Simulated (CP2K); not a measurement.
# C2H2BF2 (SMILES C=[C]B(F)F) at GFN2-xTB

Aim: the vertical ionisation energy of C2H2BF2 at GFN2-xTB, from 2 runs. 

The results are computed with CP2K 2026.2.

2 further runs of the same task are left out: 1 that didn't finish, 1 set aside as unsound or not needed.

**1. The molecule**

C2H2BF2: 7 atoms, total charge 0, spin state doublet. As SMILES, `C=[C]B(F)F`. The coordinates come from a GFN2-xTB relaxation.

Bond lengths: C1–C2 1.283 Å, C2–B3 1.484 Å, B3–F4 1.331 Å, B3–F5 1.331 Å, C1–H6 1.085 Å, C1–H7 1.085 Å. Angles: C1–C2–B3 180.0°, C2–B3–F4 122.7°, C2–B3–F5 122.7°, F4–B3–F5 114.6°, C2–C1–H6 123.1°, C2–C1–H7 123.2°, H6–C1–H7 113.8°.

**2. Energy and gradient at GFN2-xTB**

run.inp

```
&global
   project run
   run_type ENERGY_FORCE
   print_level MEDIUM
&end
&force_eval
   method QUICKSTEP
   &dft
      multiplicity 2
      spin_polarized T
      ! Quickstep
      &qs
         method XTB
         eps_default 1.0E-10
         &xtb
            gfn_type TBLITE
            &tblite
               method GFN2
            &end
            check_atomic_charges F
         &end
      &end
      ! isolated system
      &poisson
         periodic NONE
         poisson_solver ANALYTIC
      &end
      ! SCF settings
      &scf
         scf_guess ATOMIC
         eps_scf 1.0E-07
         max_scf 150
         added_mos 4
         &diagonalization
            algorithm STANDARD
         &end
         &mixing
            method DIRECT_P_MIXING
            alpha 0.4
         &end
         &smear ON
            method FERMI_DIRAC
            electronic_temperature [K] 300
         &end
      &end
      ! extra output
      &print
         &moments
            periodic F
            reference COM
            max_moment 1
         &end
         &mo ON
            energies T
            occupation_numbers T
            ndigits 6
            &each
               qs_scf 0
            &end
            add_last NUMERIC
         &end
         &hirshfeld OFF
         &end
      &end
   &end
   ! atoms, cell and kinds
   &subsys
      ! vacuum box
      &cell
         abc 14.2 16 15.2
         periodic NONE
      &end
      &coord
         UNIT bohr
         C     -0.6797534     2.1331228     1.4271590
         C     -0.0581469     0.1847774     0.1242684
         B      0.6592877    -2.0674927    -1.3839409
         F     -1.0237969    -3.4598051    -2.6299885
         F      3.0375080    -2.8565100    -1.5978957
         H     -1.1732365     2.0385421     3.4158878
         H     -0.7618431     4.0273465     0.6445100
      &end
      &topology
         &center_coordinates
         &end
      &end
   &end
   ! extra output
   &print
      &forces ON
      &end
   &end
&end
```

Run with:

```sh
$ OMP_NUM_THREADS=1 cp2k.psmp -i run.inp -o run.out
```

Output (excerpt; [...] marks lines left out):

```text
CP2K| version string:                                       CP2K version 2026.2
[...]
 GLOBAL| Method name                                                        CP2K
[...]
 GLOBAL| Run type                                                   ENERGY_FORCE
[...]
                             - Atoms:                                          7
[...]
                             - Spherical basis functions:                     22
[...]
 Number of electrons:                                                         14
[...]
  *** SCF run converged in    17 steps ***
[...]
  Fermi energy:                                                -0.36726341309468
[...]
 TB_DIPOLE| Moment [Debye]         -0.88791489       2.78352570       1.86320297
 TB_DIPOLE| Derivative [a.u.]       0.00000000       0.00000000       0.00000000
[...]
 ENERGY| Total FORCE_EVAL ( QS ) energy [hartree]            -15.989804291425646
 FORCES| Atomic forces [hartree/bohr]
 FORCES|   Atom     x               y               z               |f|
 FORCES|      1 -1.42484926E-03  4.30553966E-03  2.97975852E-03   5.42649316E-03
 FORCES|      2  5.16011594E-04 -1.64345587E-03 -1.20350029E-03   2.10133960E-03
 FORCES|      3  1.10039146E-03 -3.32813476E-03 -2.20859556E-03   4.14309506E-03
 FORCES|      4  1.22056005E-03  7.93332313E-04  7.42351370E-04   1.63408340E-03
 FORCES|      5 -1.59780935E-03  3.57877079E-04  2.15244835E-05   1.63753902E-03
 FORCES|      6  6.82171782E-05 -2.80143804E-04 -3.22068442E-05   2.90123104E-04
 FORCES|      7  1.17478329E-04 -2.05014616E-04 -2.99331690E-04   3.81354967E-04
 FORCES| Sum     1.18584613E-16 -2.46276523E-16  8.60856525E-17
 FORCES| Total atomic force                                       2.86574905E-16
[...]
```

It took 0.89 s on 1 thread of Intel Xeon Platinum 8488C (Sapphire Rapids), shared host; peak memory 0.19 GiB.

**3. The singlet cation, same level**

qs.inp

```
&GLOBAL
  PROJECT_NAME qs
  RUN_TYPE ENERGY_FORCE
  PRINT_LEVEL MEDIUM
&END GLOBAL

&FORCE_EVAL
  METHOD QS
  &DFT
    CHARGE 1
    MULTIPLICITY 1
    &QS
      METHOD XTB
      EPS_DEFAULT 1.0E-10
      &XTB
        GFN_TYPE TBLITE
        &TBLITE
          METHOD GFN2
        &END TBLITE
        CHECK_ATOMIC_CHARGES F
      &END XTB
    &END QS
    &POISSON
      PERIODIC NONE
      POISSON_SOLVER ANALYTIC
    &END POISSON
    &SCF
      SCF_GUESS ATOMIC
      EPS_SCF 1.0E-07
      MAX_SCF 150
      ADDED_MOS 2
      &DIAGONALIZATION
        ALGORITHM STANDARD
      &END DIAGONALIZATION
      &MIXING
        METHOD DIRECT_P_MIXING
        ALPHA 0.4
      &END MIXING
      &SMEAR ON
        METHOD FERMI_DIRAC
        ELECTRONIC_TEMPERATURE [K] 300
      &END SMEAR
    &END SCF
    &PRINT
      &MOMENTS
        PERIODIC F
        REFERENCE COM
        MAX_MOMENT 1
      &END MOMENTS
      &MO ON
        ENERGIES T
        OCCUPATION_NUMBERS T
        NDIGITS 6
        &EACH
          QS_SCF 0
        &END EACH
        ADD_LAST NUMERIC
      &END MO
      &HIRSHFELD OFF
      &END HIRSHFELD
    &END PRINT
  &END DFT
  &SUBSYS
    &CELL
      ABC [angstrom] 14.2 16 15.2
      PERIODIC NONE
    &END CELL
    &COORD
      UNIT bohr
      C     -0.6797534     2.1331228     1.4271590
      C     -0.0581469     0.1847774     0.1242684
      B      0.6592877    -2.0674927    -1.3839409
      F     -1.0237969    -3.4598051    -2.6299885
      F      3.0375080    -2.8565100    -1.5978957
      H     -1.1732365     2.0385421     3.4158878
      H     -0.7618431     4.0273465     0.6445100
    &END COORD
    &TOPOLOGY
      &CENTER_COORDINATES
      &END CENTER_COORDINATES
    &END TOPOLOGY
  &END SUBSYS
  &PRINT
    &FORCES ON
    &END FORCES
  &END PRINT
&END FORCE_EVAL
```

Run with:

```sh
$ OMP_NUM_THREADS=1 cp2k.psmp -i qs.inp > qs.out 2>&1
```

Output (excerpt; [...] marks lines left out):

```text
CP2K| version string:                                       CP2K version 2026.2
[...]
 GLOBAL| Method name                                                        CP2K
[...]
 GLOBAL| Run type                                                   ENERGY_FORCE
[...]
                             - Atoms:                                          7
[...]
                             - Spherical basis functions:                     22
[...]
 Number of electrons:                                                         26
[...]
  *** SCF run converged in    19 steps ***
[...]
  Fermi energy:                                                -0.68003758806800
[...]
 TB_DIPOLE| Moment [Debye]         -2.39229487       7.50008563       5.02105895
 TB_DIPOLE| Derivative [a.u.]       0.00000000       0.00000000       0.00000000
[...]
 ENERGY| Total FORCE_EVAL ( QS ) energy [hartree]            -15.475863732077064
 FORCES| Atomic forces [hartree/bohr]
 FORCES|   Atom     x               y               z               |f|
 FORCES|      1  1.70935714E-02 -5.36366863E-02 -3.58633649E-02   6.67477733E-02
 FORCES|      2 -2.36347063E-02  7.40655119E-02  4.94925118E-02   9.21618582E-02
 FORCES|      3  1.99015184E-02 -6.23657326E-02 -4.17061179E-02   7.76205856E-02
 FORCES|      4  1.39633760E-02  1.76610265E-02  1.47067788E-02   2.68919517E-02
 FORCES|      5 -2.34500559E-02  1.20915052E-02  5.18682139E-03   2.68888961E-02
 FORCES|      6 -2.29607052E-03  4.40090956E-03  6.47777126E-03   8.16097208E-03
 FORCES|      7 -1.57763309E-03  7.78346584E-03  1.70559960E-03   8.12282812E-03
 FORCES| Sum    -6.39679282E-17 -2.24646690E-16 -3.44776291E-17
 FORCES| Total atomic force                                       2.36107472E-16
[...]
```

Wall time 0.87 s (1 thread of Intel Xeon Platinum 8488C (Sapphire Rapids), shared host); peak memory 0.19 GiB.

**4. Results**

At GFN2-xTB:

| quantity | value |
| --- | --- |
| doublet C2H2BF2: total energy | -15.98980 Eh |
| doublet C2H2BF2: dipole moment (from atomic charges alone) | 3.47 D |
| doublet C2H2BF2: HOMO energy (highest over α and β) | -10.34 eV |
| doublet C2H2BF2: LUMO energy (lowest over α and β) | -9.65 eV |
| doublet C2H2BF2: largest force on an atom | 0.279 eV/Å |
| singlet cation: total energy | -15.47586 Eh |
| singlet cation: HOMO energy | -19.42 eV |
| singlet cation: LUMO energy | -17.62 eV |
| singlet cation: HOMO–LUMO gap | 1.80 eV |
| singlet cation: largest force on an atom | 4.739 eV/Å |
| vertical ionisation energy (to the singlet cation) | 13.985 eV |

**Reading.** Removing an electron at fixed nuclei costs 13.99 eV (323 kcal/mol). The largest force (doublet C2H2BF2) is 0.28 eV/Å: the shape isn't a stationary point for this species at this level. Only the singlet of the ionised species was computed; a triplet could lie lower. xTB total energies overstate such differences by several eV unless an empirical shift is taken off; none is applied here. The dipole (doublet C2H2BF2) comes from point charges on the atoms alone, without atomic dipoles, so it is partial.
